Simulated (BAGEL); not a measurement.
# SiN2H6O (SMILES N[SiH](N)O): B3LYP/6-31G(d) (density fitting with qzvpp-jkfit, spherical functions)

Aim: the energy change on altering one bond length of SiN2H6O at B3LYP/6-31G* (density fitting with qzvpp-jkfit, spherical functions), from 2 runs. 

Program for the calculation: BAGEL 1.2.2.

### Step 1. The structure to begin with

The species is SiN2H6O (10 atoms), meant as a singlet with charge 0. As SMILES, `N[SiH](N)O`. The shape is that of a PBE0-D4/def2-TZVP optimisation. This is one conformer, not always the lowest.

Bond lengths: N1–Si2 1.713 Å, Si2–N3 1.706 Å, Si2–O4 1.648 Å, N1–H5 1.007 Å, N1–H6 1.007 Å, Si2–H7 1.482 Å, N3–H8 1.007 Å, N3–H9 1.006 Å, O4–H10 0.959 Å. Some angles: N1–Si2–N3 104.7°, N1–Si2–O4 106.6°, N3–Si2–O4 119.3°, N1–Si2–H7 118.9°, N3–Si2–H7 106.1°, O4–Si2–H7 102.2°, Si2–N1–H5 119.8°, Si2–N1–H6 119.6°, Si2–N3–H8 121.6°, Si2–N3–H9 120.9°.

### Step 2. The energy at B3LYP/6-31G(d) (density fitting with qzvpp-jkfit, spherical functions)

The input, job.json:

```json
{ "bagel": [

{
  "title": "molecule",
  "basis": "6-31gs.json",
  "df_basis": "qzvpp-jkfit",
  "angstrom": true,
  "geometry": [
    { "atom": "N", "xyz": [   -0.775500,    1.215500,   -0.137800 ] },
    { "atom": "Si", "xyz": [    0.492300,    0.085700,    0.087100 ] },
    { "atom": "N", "xyz": [   -0.248600,   -1.249800,    0.847400 ] },
    { "atom": "O", "xyz": [    1.206700,   -0.118300,   -1.384200 ] },
    { "atom": "H", "xyz": [   -0.620700,    2.036300,   -0.700200 ] },
    { "atom": "H", "xyz": [   -1.413200,    1.405300,    0.618200 ] },
    { "atom": "H", "xyz": [    1.642700,    0.459500,    0.944000 ] },
    { "atom": "H", "xyz": [   -1.123500,   -1.625000,    0.519700 ] },
    { "atom": "H", "xyz": [    0.302300,   -1.942900,    1.325300 ] },
    { "atom": "H", "xyz": [    0.620800,   -0.317400,   -2.116600 ] }
  ]
},
{
  "title": "ks",
  "xc_func": "b3lyp"
},
{
  "title": "print",
  "file": "orbitals.molden",
  "orbitals": true
}

]}
```

The basis set 6-31G* is read from a file made from the Basis Set Exchange's data (not shown).

Run with:

```sh
$ BAGEL_NUM_THREADS=1 BAGEL job.json > job.out
```

Log:

```text
* using 1 threads per process

  ===============================================================
  ===============================================================

  *** Geometry ***

  { "atom" : "N", "xyz" : [     -1.465483,      2.296962,     -0.260404 ] },
  { "atom" : "Si", "xyz" : [      0.930312,      0.161950,      0.164595 ] },
  { "atom" : "N", "xyz" : [     -0.469786,     -2.361780,      1.601354 ] },
  { "atom" : "O", "xyz" : [      2.280333,     -0.223555,     -2.615759 ] },
  { "atom" : "H", "xyz" : [     -1.172953,      3.848049,     -1.323186 ] },
  { "atom" : "H", "xyz" : [     -2.670561,      2.655632,      1.168229 ] },
  { "atom" : "H", "xyz" : [      3.104253,      0.868329,      1.783901 ] },
  { "atom" : "H", "xyz" : [     -2.123107,     -3.070805,      0.982091 ] },
  { "atom" : "H", "xyz" : [      0.571264,     -3.671549,      2.504454 ] },
  { "atom" : "H", "xyz" : [      1.173142,     -0.599799,     -3.999794 ] },

  Number of auxiliary basis functions:      467

  Since a DF basis is specified, we compute 2- and 3-index integrals:
    o Being stored without compression. Storage requirement is 0.019 GB

  Number of basis functions:       72
  Number of electrons      :       42

    * METHOD: MOLECULE                             0.51

  *** Kohn-Sham DFT ***

    * Removing 18562 points whose weight is below 1.00e-10
    * Grid points: 130498

  === Nuclear Repulsion ===
   186.6158375774

       - DIIS with orbital gradients will be used.

  === KS iteration (b3lyp / 6-31gs.json) ===
      0       -443.84228603          0.16118252           0.72
      1       -439.81577883          0.15966302           0.80
      2       -377.03718506          0.26181125           0.79
      3       -458.26947661          0.15369017           0.77
      4       -473.59066727          0.09209392           0.51
      5       -477.53296444          0.03110589           0.53
      6       -477.87678927          0.00994865           0.55
      7       -477.90616688          0.00544381           0.60
      8       -477.91524638          0.00237092           0.74
      9       -477.91729232          0.00036734           0.71
     10       -477.91731478          0.00026445           0.74
     11       -477.91733961          0.00003104           0.70
     12       -477.91733990          0.00000631           0.71
     13       -477.91733991          0.00000199           0.78
     14       -477.91733991          0.00000118           0.77
     15       -477.91733991          0.00000010           0.81
     16       -477.91733991          0.00000004           0.71
     17       -477.91733991          0.00000002           0.65
     18       -477.91733991          0.00000000           0.81
    * SCF iteration converged.

    * Permanent dipole moment:
           (    0.822699,     0.139898,     0.085098) a.u.

    * METHOD: KS                                  15.13

    * METHOD: PRINT                                0.01

  ===============================================================
```

It took 16 s on 1 thread of Intel Xeon at 2.50GHz (Skylake/Cascade Lake), shared host; peak memory 0.45 GiB.

### Step 3. The distorted shape

The input, dft.json:

```json
{ "bagel": [

{
  "title": "molecule",
  "basis": "6-31gs.json",
  "df_basis": "qzvpp-jkfit",
  "angstrom": true,
  "geometry": [
    { "atom": "N", "xyz": [   -0.664382,    1.415795,   -0.251828 ] },
    { "atom": "Si", "xyz": [    0.603418,    0.285995,   -0.026928 ] },
    { "atom": "N", "xyz": [   -0.248600,   -1.249800,    0.847400 ] },
    { "atom": "O", "xyz": [    1.317818,    0.081995,   -1.498228 ] },
    { "atom": "H", "xyz": [   -0.509582,    2.236595,   -0.814228 ] },
    { "atom": "H", "xyz": [   -1.302082,    1.605595,    0.504172 ] },
    { "atom": "H", "xyz": [    1.753818,    0.659795,    0.829972 ] },
    { "atom": "H", "xyz": [   -1.123500,   -1.625000,    0.519700 ] },
    { "atom": "H", "xyz": [    0.302300,   -1.942900,    1.325300 ] },
    { "atom": "H", "xyz": [    0.731918,   -0.117105,   -2.230628 ] }
  ]
},
{
  "title": "ks",
  "xc_func": "b3lyp"
},
{
  "title": "print",
  "file": "orbitals.molden",
  "orbitals": true
}

]}
```

The basis set 6-31G* is read from a file made from the Basis Set Exchange's data (not shown).

Run with:

```sh
$ BAGEL_NUM_THREADS=1 BAGEL dft.json > dft.out
```

Log:

```text
* using 1 threads per process

  ===============================================================
  ===============================================================

  *** Geometry ***

  { "atom" : "N", "xyz" : [     -1.255500,      2.675465,     -0.475886 ] },
  { "atom" : "Si", "xyz" : [      1.140295,      0.540452,     -0.050887 ] },
  { "atom" : "N", "xyz" : [     -0.469786,     -2.361780,      1.601354 ] },
  { "atom" : "O", "xyz" : [      2.490315,      0.154948,     -2.831241 ] },
  { "atom" : "H", "xyz" : [     -0.962970,      4.226552,     -1.538668 ] },
  { "atom" : "H", "xyz" : [     -2.460578,      3.034135,      0.952747 ] },
  { "atom" : "H", "xyz" : [      3.314236,      1.246832,      1.568420 ] },
  { "atom" : "H", "xyz" : [     -2.123107,     -3.070805,      0.982091 ] },
  { "atom" : "H", "xyz" : [      0.571264,     -3.671549,      2.504454 ] },
  { "atom" : "H", "xyz" : [      1.383125,     -0.221296,     -4.215276 ] },

  Number of auxiliary basis functions:      467

  Since a DF basis is specified, we compute 2- and 3-index integrals:
    o Being stored without compression. Storage requirement is 0.019 GB

  Number of basis functions:       72
  Number of electrons      :       42

    * METHOD: MOLECULE                             0.45

  *** Kohn-Sham DFT ***

    * Removing 18080 points whose weight is below 1.00e-10
    * Grid points: 130980

  === Nuclear Repulsion ===
   179.9937735178

       - DIIS with orbital gradients will be used.

  === KS iteration (b3lyp / 6-31gs.json) ===
      0       -443.06089932          0.14313031           0.82
      1       -412.98866493          0.16795574           0.80
      2       -428.13214171          0.19134918           0.83
      3       -460.39617782          0.10894812           0.76
      4       -474.54601024          0.07582580           0.77
      5       -477.14987906          0.04316346           0.86
      6       -477.78005432          0.01706792           0.80
      7       -477.83657901          0.01230449           0.78
      8       -477.89246330          0.00312774           0.76
      9       -477.89583701          0.00163174           0.84
     10       -477.89682091          0.00031221           0.79
     11       -477.89685632          0.00007844           0.90
     12       -477.89685862          0.00001589           0.80
     13       -477.89685870          0.00000639           0.77
     14       -477.89685870          0.00000439           0.73
     15       -477.89685871          0.00000036           0.74
     16       -477.89685871          0.00000022           0.76
     17       -477.89685871          0.00000011           0.72
     18       -477.89685871          0.00000002           0.67
     19       -477.89685871          0.00000000           0.69
    * SCF iteration converged.

    * Permanent dipole moment:
           (    0.664913,    -0.183037,     0.259163) a.u.

    * METHOD: KS                                  17.10

    * METHOD: PRINT                                0.01

  ===============================================================
```

It took 18 s on 1 thread of Intel Xeon at 2.50GHz (Skylake/Cascade Lake), shared host; peak memory 0.45 GiB.

### Step 4. Outcome

Level: B3LYP/6-31G* (density fitting with qzvpp-jkfit, spherical functions).

| quantity | value |
| --- | --- |
| first shape: total energy | -477.91734 Eh |
| first shape: dipole moment | 2.13 D |
| first shape: HOMO energy | -6.72 eV |
| first shape: LUMO energy | 1.71 eV |
| first shape: HOMO–LUMO gap | 8.43 eV |
| distorted shape: total energy | -477.89686 Eh |
| distorted shape: dipole moment | 1.87 D |
| distorted shape: HOMO energy | -6.04 eV |
| distorted shape: LUMO energy | 1.42 eV |
| distorted shape: HOMO–LUMO gap | 7.46 eV |
| energy change with the Si2–N3 bond stretched from 1.706 to 1.962 Å | 0.557 eV |

With the Si2–N3 bond stretched from 1.706 to 1.962 Å the energy rises by 0.56 eV (53.8 kJ/mol). The first shape isn't relaxed at this level, so the change isn't measured from a minimum.
